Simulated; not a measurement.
I need a single point from an input written key by key of B2ClH3OS, SMILES BSB(O)Cl. Use the program through its Python package. Use: MP2, def2-SVP basis, multiplicity 1.

The script reads `input.yaml`:
```yaml
crystal:
  periodic: [false, false, false]
  atoms:
    - { symbol: B, position_ang: [-0.6687, -0.0274, 1.4384] }
    - { symbol: S, position_ang: [-0.28, 1.4914, 0.3452] }
    - { symbol: B, position_ang: [0.6113, 0.416, -0.9055] }
    - { symbol: O, position_ang: [0.0095, -0.1414, -2.0392] }
    - { symbol: Cl, position_ang: [2.4513, 0.0979, -0.6988] }
    - { symbol: H, position_ang: [0.0116, -0.3027, 2.2918] }
    - { symbol: H, position_ang: [-1.6914, -0.5763, 1.2362] }
    - { symbol: H, position_ang: [-0.3515, -1.0146, -1.7239] }
basis:
  gaussian: { orbitals: def2-SVP, nuclear_model: gaussian }
correlation:
  method: mp2
output:
  forces: true
```

The script, `deck_b2clh3os.py`:
```python
# -*- coding: utf-8 -*-
import dft as az
import numpy as np

session = az.Session.from_deck("input.yaml")
report = session.plan(threads=1).execute().report

for key in ("converged", "free_energy_ev", "reference_energy_ev", "n_frozen", "n_occupied", "n_virtual"):
    print(f"{key:22s} {report[key]}")
symbols = ["B", "S", "B", "O", "Cl", "H", "H", "H"]
print("correlation energy", round(report["free_energy_ev"] - report["reference_energy_ev"], 5), "eV")
cluster = report["correlation"].get("coupled_cluster")
if cluster:
    print("cycles", cluster["cycles"], " T1 diagnostic", round(cluster["t1_diagnostic"], 4), " largest double", round(cluster["largest_double"], 4))
field = report["mean_field"]
print("<S^2> =", round(abs(field["state"]["spin_squared"]), 4), " all-electron relativity setting:", field["relativity"])
print("passes:", field["passes"])
if "symmetry" in field:
    print("occupied orbitals by irrep:", field["symmetry"]["occupied"])

print("forces (eV/A)")
for symbol, f in zip(symbols, report["forces_ev_ang"]):
    print(f"  {symbol:2s} {f[0]:9.4f} {f[1]:9.4f} {f[2]:9.4f}")
charges = report["charge_distribution"]
dipole = np.array(charges["dipole_moment_e_ang"]) * 4.803205
print("dipole (D): {:.3f} {:.3f} {:.3f}, length {:.3f}".format(*dipole, np.linalg.norm(dipole)))
print("atom  Mulliken   Lowdin")
for symbol, m, l in zip(symbols, charges["mulliken_charges_e"], charges["lowdin_charges_e"]):
    print(f"{symbol:4s} {m:9.3f} {l:8.3f}")
```

```console
$ python deck_b2clh3os.py
converged              True
free_energy_ev         -26757.743167375167
reference_energy_ev    -26741.09939383285
n_frozen               13
n_occupied             [14, 14]
n_virtual              [66, 66]
correlation energy -16.64377 eV
<S^2> = 0.0  all-electron relativity setting: none
passes: {'evaluations': 13, 'products': 41}
occupied orbitals by irrep: [{'A': 27}, {'A': 27}]
forces (eV/A)
  B    -0.7968    1.8212   -2.0662
  S     0.2182   -1.2772    0.0882
  B     1.2211   -0.4207   -0.5843
  O     0.1887   -0.6508    1.9895
  Cl   -2.0471    0.4196   -0.1362
  H     1.4349   -0.5429    1.6069
  H    -0.4496   -0.4098   -0.1385
  H     0.2305    1.0606   -0.7593
dipole (D): -1.444 -1.951 0.903, length 2.589
atom  Mulliken   Lowdin
B        0.187   -0.055
S       -0.217    0.340
B        0.221   -0.654
O       -0.195    0.209
Cl      -0.161    0.206
H       -0.029   -0.053
H       -0.036   -0.048
H        0.230    0.056
```

The settings weren't tested for convergence. The geometry is a force-field or estimated start, not a minimum of this method, and the basis set is short of its limit. The Löwdin charges here are taken after orthogonalising the functions within each atom; they differ from plain Löwdin charges, and their signs can be unphysical. Timing: 2.9 s on 1 thread of Arm Neoverse V2, with other jobs on the host, peak memory 0.24 GiB.

(A comment or docstring line of the script was reworded after the run, the code is as it ran; lines on the test bed's own set-up are left out of the output.)
